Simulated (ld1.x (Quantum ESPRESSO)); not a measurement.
# An ultrasoft potential for selenium, from input to tests

Aim: build the potential from the settings below, then test how well it stands in for the atom: other configurations, scattering, ghost states and the plane-wave cutoff that it needs.

Program: ld1.x (Quantum ESPRESSO) 7.5. Reference atom: PBEsol, scalar-relativistic, spherical and spin-unpolarised. All values are calculated.

### Step 1. Starting point

Typed settings, in words:

```
element                 : selenium (Se, Z = 34)
type                    : ultrasoft
frozen core             : [Ne]
valence charge          : 24
reference configuration : 3s2 3p6 3d10 4s2 4p4
partial waves           : 3s (bound): rcut 0.75, rcutus 0.80 bohr; 4s (bound): rcut 0.75, rcutus 0.80 bohr; 3p (bound): rcut 0.90, rcutus 1.15 bohr; 4p (bound): rcut 0.90, rcutus 1.15 bohr; 3d (bound): rcut 0.80, rcutus 1.05 bohr; 3d channel at -3.35 Ry: rcut 0.80, rcutus 1.05 bohr
local potential         : all-electron potential smoothed inside 0.75 bohr (lloc = -2)
core correction         : not asked for
augmentation charge     : built from norm-conserving waves at rcut, not smoothed further
```

The outer shells as boxes (Hund's rule for the drawing; the calculation is spin-unpolarised):

```
[Ne] core
3s [↑↓]
3p [↑↓][↑↓][↑↓]
3d [↑↓][↑↓][↑↓][↑↓][↑↓]
4s [↑↓]
4p [↑↓][↑ ][↑ ]
```

The nodes and maxima of the atom's own shells, from an earlier all-electron run, set the scale for the radii.

All-electron outer shells of the reference configuration (PBEsol, scalar-relativistic, ld1.x):

```json
{"shell": "2s", "level (eV)": "-1605.96", "outermost node (bohr)": "0.06", "outermost maximum (bohr)": "0.17"}
{"shell": "2p", "level (eV)": "-1412.93", "outermost node (bohr)": "–", "outermost maximum (bohr)": "0.13"}
{"shell": "3s", "level (eV)": "-213.09", "outermost node (bohr)": "0.24", "outermost maximum (bohr)": "0.50"}
{"shell": "3p", "level (eV)": "-152.76", "outermost node (bohr)": "0.21", "outermost maximum (bohr)": "0.50"}
{"shell": "3d", "level (eV)": "-53.12", "outermost node (bohr)": "–", "outermost maximum (bohr)": "0.45"}
{"shell": "4s", "level (eV)": "-17.29", "outermost node (bohr)": "0.70", "outermost maximum (bohr)": "1.51"}
{"shell": "4p", "level (eV)": "-6.51", "outermost node (bohr)": "0.74", "outermost maximum (bohr)": "1.80"}
```

### Step 2. The generation run

Input file Se.in:

```
 &input
   title='Se', zed=34., rel=1, dft='PBESOL', iswitch=3,
   config='[Ar] 3d10 4s2 4p4',
   nld=3, rlderiv=1.25, eminld=-18.0, emaxld=5.0, deld=0.04
 /
 &inputp
   pseudotype=3, tm=.true., lloc=-2, rcloc=0.75,
   nlcc=.false.,
   file_pseudopw='Se.UPF', file_wfcaegen='ae.wfc', file_wfcncgen='nc.wfc', file_beta='beta', file_chi='chi', file_wfcusgen='us.wfc'
 /
6
3S  1  0   2.00   0.00  0.75  0.80  0.0
4S  2  0   2.00   0.00  0.75  0.80  0.0
3P  2  1   6.00   0.00  0.90  1.15  0.0
4P  3  1   4.00   0.00  0.90  1.15  0.0
3D  3  2  10.00   0.00  0.80  1.05  0.0
3D  3  2   0.00  -3.35  0.80  1.05  0.0
 &test
   configts(1)='3s2 3p6 3d10 4s2 4p4'
 /
```

Started as:

```
$ ld1.x < Se.in > Se.out
```

What the program wrote to Se.out (without the banner and most projector matrices):

```text
     Program LD1 v.7.5
     --------------------------- All-electron run ----------------------------

     Se
     scalar relativistic calculation

     atomic number is 34.00
     dft =PBESOL   lsd =0 sic =0 latt =0  beta=0.20 tr2=1.0E-14
     Exchange-correlation= PBESOL
                           (   1   4  10   8   0   0   0)
     mesh =1211 r(mesh) =  99.34906 a.u. xmin = -7.00 dx = 0.01250
     1 Ry =  13.60569312 eV, c = 137.03599908

     n l     nl                  e(Ry)          e(Ha)          e(eV)
     1 0     1S 1( 2.00)      -918.3905      -459.1953    -12495.3394
     2 0     2S 1( 2.00)      -118.0358       -59.0179     -1605.9587
     2 1     2P 1( 6.00)      -103.8487       -51.9243     -1412.9329
     3 0     3S 1( 2.00)       -15.6618        -7.8309      -213.0903
     3 1     3P 1( 6.00)       -11.2273        -5.6137      -152.7552
     3 2     3D 1(10.00)        -3.9042        -1.9521       -53.1197
     4 0     4S 1( 2.00)        -1.2709        -0.6355       -17.2916
     4 1     4P 1( 4.00)        -0.4785        -0.2392        -6.5101

     final scf error:  7.0E-15 reached in  37 iterations

     Etot =   -4856.606378 Ry,   -2428.303189 Ha,  -66077.495998 eV

     Ekin =    4955.356302 Ry,    2477.678151 Ha,   67421.057163 eV
     Encl =  -11711.959396 Ry,   -5855.979698 Ha, -159349.325415 eV
     Eh   =    2072.227662 Ry,    1036.113831 Ha,   28194.093646 eV
     Exc  =    -172.230946 Ry,     -86.115473 Ha,   -2343.321391 eV

     normalization and overlap integrals

     s(1S/1S) =  1.000000  <r> =   0.0441  <r2> =    0.0026  r(max) =   0.0287
     s(2S/2S) =  1.000000  <r> =   0.1961  <r2> =    0.0453  r(max) =   0.1651
     s(2P/2P) =  1.000000  <r> =   0.1712  <r2> =    0.0359  r(max) =   0.1318
     s(3S/3S) =  1.000000  <r> =   0.5745  <r2> =    0.3801  r(max) =   0.5021
     s(3P/3P) =  1.000000  <r> =   0.5899  <r2> =    0.4084  r(max) =   0.5021
     s(3D/3D) =  1.000000  <r> =   0.6308  <r2> =    0.4982  r(max) =   0.4544
     s(4S/4S) =  1.000000  <r> =   1.7946  <r2> =    3.7050  r(max) =   1.5085
     s(4P/4P) =  1.000000  <r> =   2.2971  <r2> =    6.2421  r(max) =   1.7970

     ------------------------ End of All-electron run ------------------------

     --------------------- Generating US pseudopotential ---------------------

      Generating local potential from pseudized AE potential:
      Matching radius rcloc =   0.7500
      Enforcing V''(0)=0 (lloc=-2)

      Local pseudo, rcloc= 0.759 Estimated cut-off energy=    53.96 Ry

      Wfc   3S  rcut= 0.759  Using Troullier-Martins method
      Wfc-us  3S rcutus= 0.797  Estimated cut-off energy=    81.63 Ry

      Wfc   4S  rcut= 0.759  Using Troullier-Martins method
      Wfc-us  4S rcutus= 0.797  Estimated cut-off energy=   154.34 Ry

      Wfc   3P  rcut= 0.904  Using Troullier-Martins method
      Wfc-us  3P rcutus= 1.160  Estimated cut-off energy=    64.77 Ry

      Wfc   4P  rcut= 0.904  Using Troullier-Martins method
      Wfc-us  4P rcutus= 1.160  Estimated cut-off energy=    49.63 Ry

      Wfc   3D  rcut= 0.797  Using Troullier-Martins method
      Wfc-us  3D rcutus= 1.050  Estimated cut-off energy=   107.64 Ry

      Wfc   3D  rcut= 0.797  Using Troullier-Martins method
      Wfc-us  3D rcutus= 1.050  Estimated cut-off energy=   114.36 Ry

     ------------------- End of pseudopotential generation -------------------

     [... the all-electron block is printed once more ...]


     Computing logarithmic derivative in   1.24285

       Warning: n=2, l=1 expected 0 nodes, found 1
       Setting wfc to zero for this iteration
       (This warning will only be printed once per wavefunction)

     Computing logarithmic derivative in   1.24285
     Computing the partial wave expansion
     R is outside the sphere for l=    0 j= 0.00
     R is outside the sphere for l=    0 j= 0.00
     R is outside the sphere for l=    1 j= 0.00
     R is outside the sphere for l=    1 j= 0.00
     R is outside the sphere for l=    2 j= 0.00
     R is outside the sphere for l=    2 j= 0.00

     ---------------------- Testing the pseudopotential ----------------------

     Se
     scalar relativistic calculation

     atomic number is 34.00   valence charge is 24.00
     dft =PBESOL   lsd =0 sic =0 latt =0  beta=0.20 tr2=1.0E-14
     mesh =1211 r(mesh) =  99.34906 xmin = -7.00 dx = 0.01250

     n l     nl             e AE (Ry)        e PS (Ry)    De AE-PS (Ry)
     1 0     3S   1( 2.00)      -15.66185      -16.34165        0.67980  !
     2 1     3P   1( 6.00)      -11.22730      -11.89910        0.67179  !
     3 2     3D   1(10.00)       -3.90422       -4.56469        0.66046  !
     2 0     4S   1( 2.00)       -1.27091       -1.14322       -0.12769  !
     3 1     4P   1( 4.00)       -0.47848       -0.46398       -0.01450  !

     eps = 9.9E-15  iter = 29

     Etot =   -4856.606378 Ry,   -2428.303189 Ha,  -66077.495998 eV
     Etotps =  -740.572272 Ry,    -370.286136 Ha,  -10075.999066 eV

     Ekin =     155.096250 Ry,      77.548125 Ha,    2110.191983 eV
     Encl =   -1563.282519 Ry,    -781.641260 Ha,  -21269.542219 eV
     Ehrt =     604.239160 Ry,     302.119580 Ha,    8221.092583 eV
     Ecxc =     -56.142734 Ry,     -28.071367 Ha,    -763.860806 eV
     Epseu=     119.517571 Ry,      59.758785 Ha,    1626.119393 eV

     ---------------------- End of pseudopotential test ----------------------
```

Run time: 2.5 s. Hardware: 1 thread of Neoverse-V2, shared host. (Generation and the later configuration tests together.)

All-electron and pseudo partial waves u(r) = r·R(r), from the program's wave files:

| r (bohr) | 3d AE | 3d PS |
| --- | --- | --- |
| 0.057 | 0.0614 | 0.0020 |
| 0.115 | 0.2849 | 0.0161 |
| 0.172 | 0.5699 | 0.0514 |
| 0.230 | 0.8369 | 0.1150 |
| 0.288 | 1.0395 | 0.2072 |
| 0.345 | 1.1682 | 0.3211 |
| 0.402 | 1.2342 | 0.4490 |
| 0.460 | 1.2501 | 0.5815 |
| 0.518 | 1.2285 | 0.7030 |
| 0.575 | 1.1825 | 0.8001 |
| 0.632 | 1.1209 | 0.8667 |
| 0.690 | 1.0492 | 0.8991 |
| 0.747 | 0.9745 | 0.8970 |
| 0.805 | 0.8976 | 0.8655 |
| 0.862 | 0.8235 | 0.8138 |
| 0.920 | 0.7509 | 0.7496 |
| 0.977 | 0.6835 | 0.6836 |
| 1.035 | 0.6192 | 0.6192 |
| 1.092 | 0.5607 | 0.5607 |
| 1.150 | 0.5058 | 0.5058 |
| 1.208 | 0.4556 | 0.4556 |
| 1.265 | 0.4105 | 0.4105 |
| 1.322 | 0.3696 | 0.3696 |
| 1.380 | 0.3318 | 0.3318 |
| 1.438 | 0.2976 | 0.2976 |
| 1.495 | 0.2672 | 0.2672 |

(Continued in part 2 of 2.)
